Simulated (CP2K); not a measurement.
# AlF3 (SMILES F[Al](F)F) at PM3

What is the vertical singlet–triplet gap of AlF3 at PM3? 

The calculation is run with CP2K 2026.2.

7 further runs of the same task are left out: 2 that didn't finish, 5 set aside as unsound or not needed.

## Step 1: The system as given

AlF3: 4 atoms, total charge 0, spin state singlet. As SMILES, `F[Al](F)F`. Geometry: relaxed at PBE0-D4/def2-TZVP.

Bond lengths: F1–Al2 1.629 Å, Al2–F3 1.629 Å, Al2–F4 1.629 Å. Angles: F1–Al2–F3 120.0°, F1–Al2–F4 120.0°, F3–Al2–F4 120.0°.

## Step 2: A single-point energy at PM3

molecule.pdb reads:

```
HETATM    1 F    MOL A   1       0.859  -0.723   1.180  1.00  0.00           F
HETATM    2 Al   MOL A   1       0.000   0.000   0.000  1.00  0.00          AL
HETATM    3 F    MOL A   1      -1.441  -0.613  -0.450  1.00  0.00           F
HETATM    4 F    MOL A   1       0.581   1.335  -0.730  1.00  0.00           F
END
```

qs.inp reads:

```
&GLOBAL
    PROJECT_NAME qs
    RUN_TYPE ENERGY
    PRINT_LEVEL MEDIUM
&END GLOBAL

&FORCE_EVAL
    METHOD Quickstep
    &DFT
        &QS
            METHOD PM3
            EPS_DEFAULT 1.0E-10
            &SE
                &COULOMB
                    CUTOFF [angstrom] 50
                    RC_RANGE [angstrom] 0
                &END COULOMB
                &EXCHANGE
                    CUTOFF [angstrom] 50
                    RC_RANGE [angstrom] 0
                &END EXCHANGE
            &END SE
        &END QS
        &POISSON
            PERIODIC NONE
            POISSON_SOLVER ANALYTIC
        &END POISSON
        # self-consistent field
        &SCF
            SCF_GUESS ATOMIC
            EPS_SCF 1.0E-07
            MAX_SCF 80
            &DIAGONALIZATION
                ALGORITHM STANDARD
            &END DIAGONALIZATION
            &MIXING
                METHOD DIRECT_P_MIXING
                ALPHA 0.4
            &END MIXING
        &END SCF
        # extra output
        &PRINT
            &MOMENTS
                PERIODIC F
                REFERENCE COM
                MAX_MOMENT 1
            &END MOMENTS
            &MO ON
                ENERGIES T
                OCCUPATION_NUMBERS T
                NDIGITS 6
                &EACH
                    QS_SCF 0
                &END EACH
                ADD_LAST NUMERIC
            &END MO
            &HIRSHFELD OFF
            &END HIRSHFELD
        &END PRINT
    &END DFT
    &SUBSYS
        &CELL
            ABC 18.3 18.1 17.9
            PERIODIC NONE
        &END CELL
        &TOPOLOGY
            COORD_FILE_NAME molecule.pdb
            COORD_FILE_FORMAT PDB
            CONN_FILE_FORMAT OFF
            &CENTER_COORDINATES
            &END CENTER_COORDINATES
        &END TOPOLOGY
    &END SUBSYS
&END FORCE_EVAL
```

Started as:

```sh
$ OMP_NUM_THREADS=1 cp2k.psmp qs.inp > qs.out
```

What it wrote:

```text
CP2K| version string:                                       CP2K version 2026.2
[...]
 GLOBAL| Method name                                                        CP2K
[...]
 GLOBAL| Run type                                                         ENERGY
[...]
                             - Atoms:                                          4
[...]
                             - Spherical basis functions:                     16
[...]
 Number of electrons:                                                         24
[...]
     1 P_Mix/Diag. 0.40E+00    0.0     0.56217085       -48.3428219953 -4.83E+01
[...]
    15 DIIS/Diag.  0.67E-07    0.0     0.00000006       -50.6381325335 -8.88E-13
  *** SCF run converged in    15 steps ***
  Core-core repulsion energy [eV]:                           1047.50787289421123
  Core Hamiltonian energy [eV]:                             -2426.20793539238548
  Two-electron integral energy [eV]:                            1.53280070112691
  Electronic energy [eV]:                                   -2425.44153504182214
  Total energy [eV]:                                        -1377.93366214761090
  Atomic reference energy [eV]:                              1365.32072596542639
  Heat of formation [kcal/mol]:                              -290.86124117483689
[...]
 SE_DIPOLE| Moment [Debye]         -0.00309952      -0.00261875      -0.00024386
 SE_DIPOLE| Derivative [a.u.]       0.00000000       0.00000000       0.00000000
 ENERGY| Total FORCE_EVAL ( QS ) energy [hartree]            -50.638132533476877
[...]
```

Wall time 1.2 s (1 thread of Intel Xeon at 2.70GHz, shared host); peak memory 0.24 GiB.

## Step 3: The triplet, same level

molecule.pdb is that of step 2.

job.inp reads:

```
&global
   project job
   run_type ENERGY
   print_level MEDIUM
&end global

&force_eval
   method QS
   &dft
      charge 0
      multiplicity 3
      unrestricted_kohn_sham T
      &qs
         method PM3
         eps_default 1.0E-10
         &se
            &coulomb
               cutoff [angstrom] 50
               rc_range [angstrom] 0
            &end coulomb
            &exchange
               cutoff [angstrom] 50
               rc_range [angstrom] 0
            &end exchange
         &end se
      &end qs
      &poisson
         periodic NONE
         poisson_solver ANALYTIC
      &end poisson
      &scf
         scf_guess ATOMIC
         eps_scf 1.0E-07
         max_scf 80
         &diagonalization
            algorithm STANDARD
         &end diagonalization
         &mixing
            method DIRECT_P_MIXING
            alpha 0.4
         &end mixing
      &end scf
      &print
         &moments
            periodic F
            reference COM
            max_moment 1
         &end moments
         &mo ON
            energies T
            occupation_numbers T
            ndigits 6
            &each
               qs_scf 0
            &end each
            add_last NUMERIC
         &end mo
         &hirshfeld OFF
         &end hirshfeld
      &end print
   &end dft
   &subsys
      &cell
         abc [angstrom] 18.3 18.1 17.9
         periodic NONE
      &end cell
      &topology
         coord_file_name molecule.pdb
         coord_file_format PDB
         conn_file_format OFF
         &center_coordinates
         &end center_coordinates
      &end topology
   &end subsys
&end force_eval
```

Started as:

```sh
$ OMP_NUM_THREADS=1 cp2k.psmp job.inp > job.out
```

What it wrote:

```text
CP2K| version string:                                       CP2K version 2026.2
[...]
 GLOBAL| Method name                                                        CP2K
[...]
 GLOBAL| Run type                                                         ENERGY
[...]
                             - Atoms:                                          4
[...]
                             - Spherical basis functions:                     16
[...]
 Number of electrons:                                                         13
[...]
     1 P_Mix/Diag. 0.40E+00    0.0     0.33577921       -48.3428219953 -4.83E+01
[...]
    52 DIIS/Diag.  0.78E-07    0.0     0.00000009       -50.3887048817 -2.34E-13
  *** SCF run converged in    52 steps ***
  Core-core repulsion energy [eV]:                           1047.50787289421123
  Core Hamiltonian energy [eV]:                             -2383.32333664878070
  Two-electron integral energy [eV]:                          -70.66185363207921
  Electronic energy [eV]:                                   -2418.65426346482036
  Total energy [eV]:                                        -1371.14639057060890
  Atomic reference energy [eV]:                              1365.32072596542639
  Heat of formation [kcal/mol]:                              -134.34302792438666
[...]
 SE_DIPOLE| Moment [Debye]         -0.00507340      -0.00367913      -0.00023238
 SE_DIPOLE| Derivative [a.u.]       0.00000000       0.00000000       0.00000000
 ENERGY| Total FORCE_EVAL ( QS ) energy [hartree]            -50.388704881697727
[...]
```

Run time: 1.3 s. Hardware: 1 thread of Intel Xeon at 2.70GHz, shared host; peak memory 0.24 GiB.

## Step 4: What came out

Level: PM3.

```
                                        quantity            value
                           singlet: total energy     -50.63813 Eh
                          singlet: dipole moment           0.00 D
                            singlet: HOMO energy        -15.23 eV
                      singlet: heat of formation  -290.9 kcal/mol
                           triplet: total energy     -50.38870 Eh
                          triplet: dipole moment           0.01 D
     triplet: HOMO energy (highest over α and β)         -8.45 eV
                      triplet: heat of formation  -134.3 kcal/mol
vertical energy of the triplet above the singlet         6.787 eV
```

**Reading.** At this shape the triplet lies 6.79 eV (655 kJ/mol) above the singlet.
